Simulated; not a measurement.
# Zn3SbP: from a guess to a relaxed structure

Aim: relax a trial structure of Zn3SbP and see where it ends.

Method: DFT PBE, scalar-relativistic, plane waves, PAW.

## (1) The starting structure

It takes space group Pm-3m (No. 221, cubic). The conventional cell has a = 4.835 Å, b = 4.835 Å, c = 4.835 Å, α = 90.00°, β = 90.00°, γ = 90.00°. Zn (site symmetry 4/mmm) has 2 Sb at 2.42 Å and 8 Zn at 3.42 Å and 4 P at 3.42 Å in its first shell of neighbours. Sb (site symmetry m-3m) is surrounded by 6 Zn at 2.42 Å. P (site symmetry m-3m) is surrounded by 12 Zn at 3.42 Å.

As a file:

```xyz
5
Lattice="4.8347 0.0000 0.0000 0.0000 4.8347 0.0000 0.0000 0.0000 4.8347" Properties=species:S:1:pos:R:3 pbc="T T T"
Zn    2.4173    0.0000    0.0000
Zn    0.0000    2.4173    0.0000
Zn    0.0000    0.0000    2.4173
Sb    0.0000    0.0000    0.0000
P     2.4173    2.4173    2.4173
```

The cell is invented: random cell by space group and Wyckoff sites (Pm-3m, No. 221). The dimensions are guesses.

## (2) A first look at the guess

input.yaml reads:

```yaml
crystal:
  lattice:
    - [4.83465405, 0.0, 0.0]
    - [0.0, 4.83465405, 0.0]
    - [0.0, 0.0, 4.83465405]
  atoms:
    - { symbol: Zn, position: [0.5, 0.0, 0.0] }
    - { symbol: Zn, position: [0.0, 0.5, 0.0] }
    - { symbol: Zn, position: [0.0, 0.0, 0.5] }
    - { symbol: Sb, position: [0.0, 0.0, 0.0] }
    - { symbol: P, position: [0.5, 0.5, 0.5] }
basis:
  ecutwfc: 420
kpoints:
  mp_grid: { grid: [4, 4, 4] }
hamiltonian:
  xc: pbe
scf:
  occupations: { method: gaussian, width: 0.1 }
  lower_state_search: "off"
output:
  forces: true
  stress: true
  eigenvalues: true
```

Started as:

```sh
dft run input.yaml --threads 1 --pin off --max-ram 2560MiB --backend cpu --events-out ev --progress --plain --runs-dir out
```

What it wrote (excerpt; [...] marks lines left out):

```text
[...]
SCF converged after 7 iterations
Free energy (F): -17192.702405 eV
[...]
E sigma→0 (E₀):  -17192.686333 eV
Entropy (-TS):   -0.032144 eV (-6.429 meV/atom)
Fermi energy:    7.349872 eV
[...]
--- Forces (eV/Å), atoms counted from 1 ---
  atom   1  Zn     0.00000000    -0.00000000     0.00000000
  atom   2  Zn     0.00000000     0.00000000     0.00000000
  atom   3  Zn     0.00000000     0.00000000     0.00000000
  atom   4  Sb    -0.00000000    -0.00000000    -0.00000000
  atom   5  P      0.00000000    -0.00000000     0.00000000
[...]
--- Stress (GPa, compression-positive) ---
        7.922111       0.000000       0.000000
       -0.000000       7.922111       0.000000
        0.000000       0.000000       7.922111
  P = ⅓ Tr σ = 7.9221 GPa (79.221 kbar)
--- Band table (eV; the first three rows and the last of 10) ---
[...]
```

Wall time 0.97 s (1 thread of AMD EPYC 9R45 (Zen 5), shared host); peak memory 0.45 GiB.

Read-out: pressure 7.9 GPa, largest force 0.00 eV/Å, gap on this mesh none (metal). A guess like this is first relaxed loosely on the coarse mesh.

## (3) Rough relaxation on the coarse mesh

input.yaml, as its differences from that of step 2:

```diff
@@ -24 +24,6 @@
   eigenvalues: true
+relax:
+  adjacent_minimum: "off"
+  f_tol: 0.04
+  max_steps: 70
+  cell: { stress_tol: 0.4 }
```

Started as:

```sh
dft run input.yaml --threads 1 --pin off --max-ram 2560MiB --backend cpu --events-out ev --progress --plain --runs-dir out
```

What it wrote:

```text
Warning: RAYON_NUM_THREADS=1 ignored (pool sized by the plan → 1); use --threads N
Engine: dft, x86_64-unknown-linux-gnu
Pseudopotentials: kind: paw
Pseudopotential: Zn, paw, valence charge 12, recommended cutoff 420 eV (normal), Zn.paw
Pseudopotential: Sb, paw, valence charge 15, recommended cutoff 420 eV (normal), Sb.paw
Pseudopotential: P, paw, valence charge 5, recommended cutoff 420 eV (normal), P.paw
Functional definition: PBE
  parameter kappa = 0.804
  parameter beta = 0.06672455060314922
  exchange = pbe_x(kappa = kappa, mu = beta*pi^2/3)
  correlation = pbe_c(beta = beta)
Crystal: 5 atoms, lattice volume = 113.005 Å³
Basis set: ecut = 420 eV, 2205 PW (Γ), exchange–correlation on 72×72×72 points (8 copies of the dense FFT grid, shifted against one another)
Bands: 34, of which v1, the nominal top of the filled ones, is band 28 counted from 1 (27 counted from 0)
Symmetry: 48 space group operations
Space group: Pm-3m (ITA 221), of the structure as read, at distance tolerance 4.8e-5 Å
k-points: 10 of 64
Non-local potential: Zn, projectors of the file, l = 0: 2, l = 1: 2, l = 2: 3, l = 3: 1
Non-local potential: Sb, projectors of the file, l = 0: 2, l = 1: 2, l = 2: 2, l = 3: 2
Non-local potential: P, projectors of the file, l = 0: 2, l = 1: 2, l = 2: 2
PAW form: soft (Blöchl's): semilocal exchange-correlation on the pseudo side does not see the compensation charge
PAW one-centre angular grid: Zn, 590 points (default); XC on 64 Gauss nodes
PAW one-centre angular grid: Sb, 590 points (default); XC on 64 Gauss nodes
PAW one-centre angular grid: P, 110 points (default); XC on 64 Gauss nodes
Initial density: superposition of atomic densities (neutral atoms: chi_scale 0, normalization atom), corrected by the library's trained network
Initial wavefunctions: pseudopotential atomic-orbital guess
Functional: x = pbe(κ = 0.804, μ = 0.2195149727645171), c = pbe(β = 0.06672455060314922)
SCF iter   1: F=—  HF=-17192.701917 eV  |F-HF|=—  |Δ(HF+E_count)|=         —  Δρ=2.32e-3  dr2=9.18e-3  ethr=1.77e-3  ⟨swp⟩=8.1  Hψ=1740  notcnv=0
preconditioner: auto → Kerker (q_TF=auto, 2.427 Å⁻¹)  [metal: Δε(μ)=0.041 eV  Ē_g=9.384 eV  σ=0.100 eV  W_gap=0.23  n_scr=26 (ndim 8)  ℏωp=23.7 eV  f_vac=0.000  D(μ)=6.39/eV (n_scr^D=80)]
SCF iter   2: F=—  HF=-17192.702265 eV  |F-HF|=—  |Δ(HF+E_count)|=   3.48e-4  Δρ=1.37e-3  dr2=1.74e-3  ethr=1.64e-5  ⟨swp⟩=2.0  Hψ=526  notcnv=0  defer=1
SCF iter   3: F=—  HF=-17192.702323 eV  |F-HF|=—  |Δ(HF+E_count)|=   5.81e-5  Δρ=7.07e-4  dr2=6.32e-4  ethr=3.10e-6  ⟨swp⟩=2.4  Hψ=561  notcnv=0  defer=1
SCF iter   4: F=—  HF=-17192.702469 eV  |F-HF|=—  |Δ(HF+E_count)|=   1.46e-4  Δρ=5.72e-4  dr2=1.57e-4  ethr=1.13e-6  ⟨swp⟩=2.0  Hψ=552  notcnv=0  defer=3
SCF iter   5: F=—  HF=-17192.702373 eV  |F-HF|=—  |Δ(HF+E_count)|=   9.57e-5  Δρ=6.95e-5  dr2=3.27e-6  ethr=2.81e-7  ⟨swp⟩=2.0  Hψ=524  notcnv=0  defer=2
SCF iter   6: F=—  HF=-17192.702405 eV  |F-HF|=—  |Δ(HF+E_count)|=   3.19e-5  Δρ=1.73e-5  dr2=4.76e-7  ethr=5.84e-9  ⟨swp⟩=2.0  Hψ=563  notcnv=0  defer=2
SCF iter   7: F=-17192.702405 eV  HF=-17192.702405 eV  |F-HF|=3.25e-9  |Δ(HF+E_count)|=   1.56e-7  Δρ=4.18e-6  dr2=2.42e-8  ethr=1.79e-10  ⟨swp⟩=9.9  Hψ=1705  notcnv=0
SCF 1 converged in 7 iterations: F = -17192.702405 eV  dr2 = 2.42e-8
relax step   1: F+E_penalty+E_count = -17192.70240520 eV  Δ(F+E_penalty+E_count) = +0.000e0 eV  max|allowed force component| = 1.332e-29 eV/Å  Δτ_max = 0.0000 Å  P = +7.922 GPa  Ω = 113.005 Å³  (7 SCF iters, dr2 threshold 1.00e-7 eV, accepted)
Crystal: 5 atoms, lattice volume = 125.790 Å³
Basis set: ecut = 420 eV, 2517 PW (Γ), exchange–correlation on 72×72×72 points (8 copies of the dense FFT grid, shifted against one another)
Initial density: handed on by an earlier stage of this run
Initial wavefunctions: those handed on with the density
iter 1 solved again at ethr=4.95e-5 eV; its pass at ethr=3.10e-3 eV (dr2=2.77e-2 eV) is discarded
SCF iter   1: F=—  HF=-17193.068913 eV  |F-HF|=—  |Δ(HF+E_count)|=         —  Δρ=3.75e-3  dr2=2.85e-2  ethr=4.95e-5  ⟨swp⟩=1.9  Hψ=2070  notcnv=0
preconditioner: auto → Kerker (q_TF=auto, 2.384 Å⁻¹)  [metal: Δε(μ)=0.079 eV  Ē_g=9.099 eV  σ=0.100 eV  W_gap=0.39  n_scr=26 (ndim 8)  ℏωp=22.5 eV  f_vac=0.000  D(μ)=8.00/eV (n_scr^D=80)]
SCF iter   2: F=—  HF=-17193.064700 eV  |F-HF|=—  |Δ(HF+E_count)|=   4.21e-3  Δρ=1.52e-3  dr2=4.05e-3  ethr=4.95e-5  ⟨swp⟩=2.0  Hψ=528  notcnv=0
SCF iter   3: F=—  HF=-17193.064050 eV  |F-HF|=—  |Δ(HF+E_count)|=   6.50e-4  Δρ=1.11e-3  dr2=1.85e-3  ethr=7.24e-6  ⟨swp⟩=2.0  Hψ=518  notcnv=0
SCF iter   4: F=—  HF=-17193.063717 eV  |F-HF|=—  |Δ(HF+E_count)|=   3.33e-4  Δρ=3.89e-4  dr2=1.75e-4  ethr=3.29e-6  ⟨swp⟩=2.0  Hψ=532  notcnv=0
SCF iter   5: F=—  HF=-17193.063757 eV  |F-HF|=—  |Δ(HF+E_count)|=   4.08e-5  Δρ=1.08e-4  dr2=1.13e-5  ethr=3.13e-7  ⟨swp⟩=2.0  Hψ=568  notcnv=0
SCF iter   6: F=-17193.063761 eV  HF=-17193.063761 eV  |F-HF|=2.88e-7  |Δ(HF+E_count)|=   3.44e-6  Δρ=1.99e-5  dr2=3.86e-7  ethr=8.93e-10  ⟨swp⟩=6.5  Hψ=1981  notcnv=0
SCF 2 converged in 6 iterations: F = -17193.063761 eV  dr2 = 3.86e-7
relax step   2: F+E_penalty+E_count = -17193.06376103 eV  Δ(F+E_penalty+E_count) = -3.614e-1 eV  max|allowed force component| = 4.996e-30 eV/Å  Δτ_max = 0.0000 Å  P = +1.833 GPa  Ω = 125.790 Å³  energy of the carried Pulay correction = -4.761e-3 eV  (6 SCF iters, dr2 threshold 5.00e-7 eV, accepted)
Crystal: 5 atoms, lattice volume = 130.221 Å³
iter 1 solved again at ethr=2.35e-6 eV; its pass at ethr=3.10e-3 eV (dr2=1.32e-3 eV) is discarded
SCF iter   1: F=—  HF=-17193.092691 eV  |F-HF|=—  |Δ(HF+E_count)|=         —  Δρ=1.02e-3  dr2=1.65e-3  ethr=2.35e-6  ⟨swp⟩=3.0  Hψ=2054  notcnv=0
preconditioner: auto → Kerker (q_TF=auto, 2.370 Å⁻¹)  [metal: Δε(μ)=0.076 eV  Ē_g=8.918 eV  σ=0.100 eV  W_gap=0.39  n_scr=26 (ndim 8)  ℏωp=22.1 eV  f_vac=0.000  D(μ)=8.55/eV (n_scr^D=80)]
SCF iter   2: F=—  HF=-17193.092508 eV  |F-HF|=—  |Δ(HF+E_count)|=   1.83e-4  Δρ=4.25e-4  dr2=2.87e-4  ethr=2.35e-6  ⟨swp⟩=2.0  Hψ=528  notcnv=0
SCF iter   3: F=—  HF=-17193.092474 eV  |F-HF|=—  |Δ(HF+E_count)|=   3.42e-5  Δρ=3.18e-4  dr2=1.41e-4  ethr=5.13e-7  ⟨swp⟩=2.0  Hψ=503  notcnv=0
SCF iter   4: F=—  HF=-17193.092450 eV  |F-HF|=—  |Δ(HF+E_count)|=   2.40e-5  Δρ=9.88e-5  dr2=1.06e-5  ethr=2.51e-7  ⟨swp⟩=2.0  Hψ=545  notcnv=0
SCF iter   5: F=—  HF=-17193.092454 eV  |F-HF|=—  |Δ(HF+E_count)|=   4.69e-6  Δρ=2.63e-5  dr2=8.18e-7  ethr=1.90e-8  ⟨swp⟩=2.0  Hψ=565  notcnv=0
SCF iter   6: F=-17193.092455 eV  HF=-17193.092455 eV  |F-HF|=2.26e-8  |Δ(HF+E_count)|=   3.67e-7  Δρ=5.05e-6  dr2=3.71e-8  ethr=8.93e-10  ⟨swp⟩=7.0  Hψ=1549  notcnv=0
SCF 3 converged in 6 iterations: F = -17193.092455 eV  dr2 = 3.71e-8
relax step   3: F+E_penalty+E_count = -17193.09245459 eV  Δ(F+E_penalty+E_count) = -2.869e-2 eV  max|allowed force component| = 2.323e-29 eV/Å  Δτ_max = 0.0000 Å  P = +0.397 GPa  Ω = 130.221 Å³  energy of the carried Pulay correction = -6.295e-3 eV  (6 SCF iters, dr2 threshold 5.00e-7 eV, accepted)
Initial wavefunctions: pseudopotential atomic-orbital guess (no wavefunctions were taken with the density)
iter 1 solved again at ethr=1.81e-6 eV; its pass at ethr=3.10e-3 eV (dr2=1.01e-3 eV) is discarded
SCF iter   1: F=—  HF=-17193.086098 eV  |F-HF|=—  |Δ(HF+E_count)|=         —  Δρ=9.05e-4  dr2=3.81e-5  ethr=1.81e-6  ⟨swp⟩=2.8  Hψ=2432  notcnv=0
preconditioner: auto → Kerker (q_TF=auto, 2.370 Å⁻¹)  [metal: Δε(μ)=0.074 eV  Ē_g=8.900 eV  σ=0.100 eV  W_gap=0.38  n_scr=26 (ndim 8)  ℏωp=22.1 eV  f_vac=0.000  D(μ)=8.60/eV (n_scr^D=80)]
SCF iter   2: F=—  HF=-17193.096370 eV  |F-HF|=—  |Δ(HF+E_count)|=   1.03e-2  Δρ=4.88e-4  dr2=3.16e-5  ethr=6.80e-8  ⟨swp⟩=2.1  Hψ=579  notcnv=0
SCF iter   3: F=—  HF=-17193.099168 eV  |F-HF|=—  |Δ(HF+E_count)|=   2.80e-3  Δρ=1.89e-4  dr2=2.20e-6  ethr=5.65e-8  ⟨swp⟩=2.0  Hψ=545  notcnv=0
SCF iter   4: F=—  HF=-17193.099720 eV  |F-HF|=—  |Δ(HF+E_count)|=   5.51e-4  Δρ=1.70e-5  dr2=3.55e-7  ethr=3.92e-9  ⟨swp⟩=2.0  Hψ=575  notcnv=0
SCF iter   5: F=—  HF=-17193.099720 eV  |F-HF|=—  |Δ(HF+E_count)|=   3.00e-8  Δρ=5.20e-6  dr2=1.96e-8  ethr=6.34e-10  ⟨swp⟩=2.2  Hψ=560  notcnv=0
SCF iter   6: F=—  HF=-17193.099720 eV  |F-HF|=—  |Δ(HF+E_count)|=   9.61e-9  Δρ=3.28e-6  dr2=1.04e-8  ethr=5.71e-12  ⟨swp⟩=7.2  Hψ=1695  notcnv=0
SCF iter   7: F=-17193.099720 eV  HF=-17193.099720 eV  |F-HF|=1.81e-9  |Δ(HF+E_count)|=   9.49e-8  Δρ=9.38e-7  dr2=2.15e-9  ethr=5.71e-12  ⟨swp⟩=3.1  Hψ=1253  notcnv=0
SCF 4 converged in 7 iterations: F = -17193.099720 eV  dr2 = 2.15e-9
relax step   4: F+E_penalty+E_count = -17193.09971965 eV  Δ(F+E_penalty+E_count) = -7.265e-3 eV  max|allowed force component| = 3.132e-29 eV/Å  Δτ_max = 0.0000 Å  P = +0.426 GPa  Ω = 130.221 Å³  stress off target by 4.26e-1 GPa  SCF on the basis re-selected at this cell (its energy is not comparable with the rows above)  (7 SCF iters)
basis re-selected at this cell: Δ(F+E_penalty+E_count) = -7.265e-3 eV, ΔP = +0.028 GPa vs the last step (what re-selecting the basis moved, of the pressure what is left beyond the Pulay correction that the steps carried, after the strain that the cell walked since its last selection, with what the two solves' SCF thresholds leave and, on support functions, any second-order correction that the steps lacked; it is no measure of the basis error at this ecutwfc). This SCF's stress stands 4.26e-1 GPa from its target on what of the cell is left free (relax.cell.stress_tol is 4.00e-1 GPa) and its largest allowed force component is 3.13e-29 eV/Å (relax.f_tol is 4.00e-2 eV/Å): not within both, so this SCF does not close the relaxation
Crystal: 5 atoms, lattice volume = 131.595 Å³
Basis set: ecut = 420 eV, 2553 PW (Γ), exchange–correlation on 72×72×72 points (8 copies of the dense FFT grid, shifted against one another)
iter 1 solved again at ethr=2.26e-7 eV; its pass at ethr=3.10e-3 eV (dr2=1.27e-4 eV) is discarded
SCF iter   1: F=—  HF=-17193.101304 eV  |F-HF|=—  |Δ(HF+E_count)|=         —  Δρ=3.02e-4  dr2=1.42e-4  ethr=2.26e-7  ⟨swp⟩=3.3  Hψ=1871  notcnv=0
preconditioner: auto → Kerker (q_TF=auto, 2.366 Å⁻¹)  [metal: Δε(μ)=0.075 eV  Ē_g=8.868 eV  σ=0.100 eV  W_gap=0.39  n_scr=26 (ndim 8)  ℏωp=22.0 eV  f_vac=0.000  D(μ)=8.73/eV (n_scr^D=80)]
SCF iter   2: F=—  HF=-17193.101275 eV  |F-HF|=—  |Δ(HF+E_count)|=   2.93e-5  Δρ=1.26e-4  dr2=2.25e-5  ethr=2.26e-7  ⟨swp⟩=2.0  Hψ=517  notcnv=0
SCF iter   3: F=—  HF=-17193.101273 eV  |F-HF|=—  |Δ(HF+E_count)|=   1.62e-6  Δρ=9.53e-5  dr2=1.27e-5  ethr=4.02e-8  ⟨swp⟩=2.0  Hψ=501  notcnv=0
SCF iter   4: F=—  HF=-17193.101272 eV  |F-HF|=—  |Δ(HF+E_count)|=   1.58e-6  Δρ=2.83e-5  dr2=9.45e-7  ethr=2.28e-8  ⟨swp⟩=2.2  Hψ=534  notcnv=0
SCF iter   5: F=-17193.101272 eV  HF=-17193.101272 eV  |F-HF|=2.37e-8  |Δ(HF+E_count)|=   3.70e-7  Δρ=9.23e-6  dr2=7.93e-8  ethr=8.09e-10  ⟨swp⟩=7.5  Hψ=1635  notcnv=0
SCF 5 converged in 5 iterations: F = -17193.101272 eV  dr2 = 7.93e-8
relax step   5: F+E_penalty+E_count = -17193.10127218 eV  Δ(F+E_penalty+E_count) = -1.553e-3 eV  max|allowed force component| = 4.759e-30 eV/Å  Δτ_max = 0.0000 Å  P = +0.047 GPa  Ω = 131.595 Å³  energy of the carried Pulay correction = -4.465e-4 eV  (5 SCF iters, dr2 threshold 4.53e-7 eV, accepted)
iter 1 solved again at ethr=1.81e-6 eV; its pass at ethr=3.10e-3 eV (dr2=1.02e-3 eV) is discarded
SCF iter   1: F=—  HF=-17193.101278 eV  |F-HF|=—  |Δ(HF+E_count)|=         —  Δρ=1.30e-4  dr2=5.84e-7  ethr=1.81e-6  ⟨swp⟩=2.8  Hψ=2437  notcnv=0
eigensolver tolerance schedule: the retry pair's looser diagonalisation over-reported the residual by 1737.34 of it (diagonalisation noise at an unbounded share of the residual, at the tolerance the schedule requests for it); recorded, not acted on — ethr = c·dr2/N_el stays at c = 1.0e-1
preconditioner: auto → Kerker (q_TF=auto, 2.366 Å⁻¹)  [metal: Δε(μ)=0.075 eV  Ē_g=8.863 eV  σ=0.100 eV  W_gap=0.39  n_scr=26 (ndim 8)  ℏωp=22.0 eV  f_vac=0.000  D(μ)=8.75/eV (n_scr^D=80)]
SCF iter   2: F=—  HF=-17193.101547 eV  |F-HF|=—  |Δ(HF+E_count)|=   2.69e-4  Δρ=6.72e-5  dr2=3.35e-7  ethr=1.04e-9  ⟨swp⟩=3.1  Hψ=764  notcnv=0
SCF iter   3: F=—  HF=-17193.101624 eV  |F-HF|=—  |Δ(HF+E_count)|=   7.69e-5  Δρ=2.95e-5  dr2=4.59e-8  ethr=5.99e-10  ⟨swp⟩=2.0  Hψ=524  notcnv=0
SCF iter   4: F=—  HF=-17193.101643 eV  |F-HF|=—  |Δ(HF+E_count)|=   1.91e-5  Δρ=2.06e-6  dr2=4.71e-9  ethr=8.19e-11  ⟨swp⟩=2.0  Hψ=557  notcnv=0
SCF iter   5: F=-17193.101643 eV  HF=-17193.101643 eV  |F-HF|=2.58e-9  |Δ(HF+E_count)|=   6.16e-9  Δρ=8.67e-7  dr2=1.13e-9  ethr=5.71e-12  ⟨swp⟩=6.7  Hψ=1523  notcnv=0
SCF 6 converged in 5 iterations: F = -17193.101643 eV  dr2 = 1.13e-9
relax step   6: F+E_penalty+E_count = -17193.10164298 eV  Δ(F+E_penalty+E_count) = -3.708e-4 eV  max|allowed force component| = 7.797e-30 eV/Å  Δτ_max = 0.0000 Å  P = +0.047 GPa  Ω = 131.595 Å³  stress off target by 4.67e-2 GPa  SCF on the basis re-selected at this cell (its energy is not comparable with the rows above)  (5 SCF iters)
basis re-selected at this cell: Δ(F+E_penalty+E_count) = -3.708e-4 eV, ΔP = -0.000 GPa vs the last step (what re-selecting the basis moved, of the pressure what is left beyond the Pulay correction that the steps carried, after the strain that the cell walked since its last selection, with what the two solves' SCF thresholds leave and, on support functions, any second-order correction that the steps lacked; it is no measure of the basis error at this ecutwfc). This SCF's stress stands 4.67e-2 GPa from its target on what of the cell is left free (relax.cell.stress_tol is 4.00e-1 GPa) and its largest allowed force component is 7.80e-30 eV/Å (relax.f_tol is 4.00e-2 eV/Å): within both
SCF converged after 5 iterations
Free energy (F): -17193.101643 eV
Harris-Foulkes:  -17193.101643 eV  (|F-HF|=2.58e-9)
Internal energy: -17193.057907 eV  (E = F + TS)
E sigma→0 (E₀):  -17193.079775 eV
Entropy (-TS):   -0.043736 eV (-8.747 meV/atom)
Fermi energy:    5.678645 eV
--- Per-component energies (eV) ---
  E_band       = -262.722750
  E_kinetic    = 661.870199
  E_local      = -8422.600217  (includes V_loc(G=0)·N_el)
  E_nonlocal   = 2236.937149
  E_hartree    = 3628.369301
  E_xc         = -604.955360
  E_vxc        = -303.789632  (∫ρ·V_xc dr)
  E_paw        = -10627.452470  (= ΣΔE_a)
  E_vpaw       = -1691.877619  (= ΣTr[D̂ρ^β])
  E_aug_tail   = -0.001045  (compensation charges beyond the density's cutoff)
  E_ewald      = -4065.225465
  E_smearing   = -0.043736  (= −TS)
  E_closure    = -0.000000  (closes the sum)
  Σ components = -17193.101643   (vs F -17193.101643, Δ=0.00e0)
--- Forces (eV/Å), atoms counted from 1 ---
  atom   1  Zn     0.00000000     0.00000000    -0.00000000
  atom   2  Zn    -0.00000000    -0.00000000     0.00000000
  atom   3  Zn    -0.00000000    -0.00000000     0.00000000
  atom   4  Sb    -0.00000000    -0.00000000     0.00000000
  atom   5  P     -0.00000000     0.00000000     0.00000000
  max |Σ_I F_I| component: 3.09e-30 eV/Å
--- Stress (GPa, compression-positive) ---
        0.046734      -0.000000      -0.000000
       -0.000000       0.046734       0.000000
       -0.000000       0.000000       0.046734
  P = ⅓ Tr σ = 0.0467 GPa (0.467 kbar)
--- Band table (eV; the first three rows and the last of 10) ---
  k-point 0: bands = ["-23.7996", "-23.7996", "-23.7392", "-23.7392", "-23.7392", "-5.9363", "-2.7662", "-1.7421", "-1.7421", "-1.7421", "-1.6802", "-1.6802", "-1.5270", "-1.5270", "-1.4870", "-1.4870", "-1.4870", "-1.4564", "-1.4564", "-1.4564", "-1.3882", "-0.8757", "2.1302", "2.1302", "2.1302", "4.1091", "4.1091", "5.7910", "5.7910", "5.7910", "5.7925", "10.5058", "10.5058", "10.5058"]
  k-point 1: bands = ["-23.7995", "-23.7971", "-23.7392", "-23.7391", "-23.7391", "-5.7684", "-2.7371", "-1.8636", "-1.7386", "-1.7247", "-1.7247", "-1.6795", "-1.5464", "-1.5464", "-1.5235", "-1.5073", "-1.4869", "-1.4600", "-1.4600", "-1.4596", "-1.4030", "-1.0960", "1.2508", "2.3559", "2.3559", "4.2190", "4.2287", "5.6123", "5.6123", "6.1584", "7.7980", "9.2485", "9.7116", "9.7116"]
  k-point 2: bands = ["-23.7995", "-23.7946", "-23.7392", "-23.7389", "-23.7389", "-5.5659", "-2.7647", "-2.1029", "-1.7351", "-1.6828", "-1.6828", "-1.6789", "-1.6289", "-1.6289", "-1.5216", "-1.4869", "-1.4780", "-1.4630", "-1.4630", "-1.4629", "-1.4273", "-1.2699", "0.9001", "2.6207", "2.6207", "3.7088", "4.3674", "5.3481", "5.3481", "7.6664", "8.4959", "9.7356", "9.7356", "10.0064"]
  k-point 9: bands = ["-23.7922", "-23.7922", "-23.7387", "-23.7387", "-23.7387", "-4.7054", "-2.5764", "-2.2760", "-2.2760", "-2.2760", "-1.6391", "-1.6391", "-1.6391", "-1.6134", "-1.6134", "-1.6134", "-1.4318", "-1.4318", "-1.4261", "-1.4261", "-1.4261", "-1.3532", "1.1340", "1.1340", "1.1340", "3.8988", "3.8988", "3.8988", "9.3190", "9.3190", "9.3190", "10.9512", "10.9512", "10.9512"]
--- Relaxed structure (4 steps of the walk, 4 accepted, 2 SCFs on fresh bases) ---
  F+E_penalty+E_count = -17193.10164298 eV   max|allowed force component| = 7.797e-30 eV/Å   (the final SCF, on the basis selected at the relaxed cell)
  cell:  # Å, volume = 131.5945 Å³
    - [5.086424564148256, -2.9530925813937614e-33, 0.0]
    - [-1.925929944387236e-33, 5.086424564148256, -1.283953296258157e-33]
    - [0.0, -1.283953296258157e-33, 5.086424564148256]
  atoms:
    - { symbol: Zn, position: [0.5, 3.195174450098406e-36, 3.6516279429636466e-36] }
    - { symbol: Zn, position: [3.319661766343878e-36, 0.5, -1.3278647065410878e-36] }
    - { symbol: Zn, position: [4.1495772079857504e-36, -5.394450370333359e-37, 0.5] }
    - { symbol: Sb, position: [3.623610580527537e-48, -2.821712501368825e-36, -9.129069857420439e-37] }
    - { symbol: P, position: [0.5, 0.5, 0.5] }
```

Wall time 5.9 s (1 thread of AMD EPYC 9R45 (Zen 5), shared host); peak memory 0.47 GiB.

Relaxation path:

| step | E - E(step 1) (eV/cell) | largest force component (eV/Å) | pressure (GPa) | volume (Å³) |
| --- | --- | --- | --- | --- |
| 1 | 0.0000 | 0.0000 | 7.92 | 113.00 |
| 2 | -0.3614 | 0.0000 | 1.83 | 125.79 |
| 3 | -0.3901 | 0.0000 | 0.40 | 130.22 |
| 4 | -0.3973 | 0.0000 | 0.43 | 130.22 |
| 5 | -0.3989 | 0.0000 | 0.05 | 131.59 |
| 6 | -0.3992 | 0.0000 | 0.05 | 131.59 |

Step 1 is the start. Steps 4, 6 each repeat the geometry before them on a plane-wave basis chosen anew, so the energy can jump there without any move.

|  | before | after | change |
| --- | --- | --- | --- |
| a (Å) | 4.835 | 5.086 | +5.2 % |
| b (Å) | 4.835 | 5.086 | +5.2 % |
| c (Å) | 4.835 | 5.086 | +5.2 % |
| volume (Å³/atom) | 22.60 | 26.32 | +16.5 % |
| shortest distance (Å) | 2.417 | 2.543 | +5.2 % |
| space group (0.01 Å) | Pm-3m | Pm-3m | same |

The run keeps the 48 symmetry operations of the start, so it could not have lowered the symmetry.

(Part 1 of 2 ends here.)
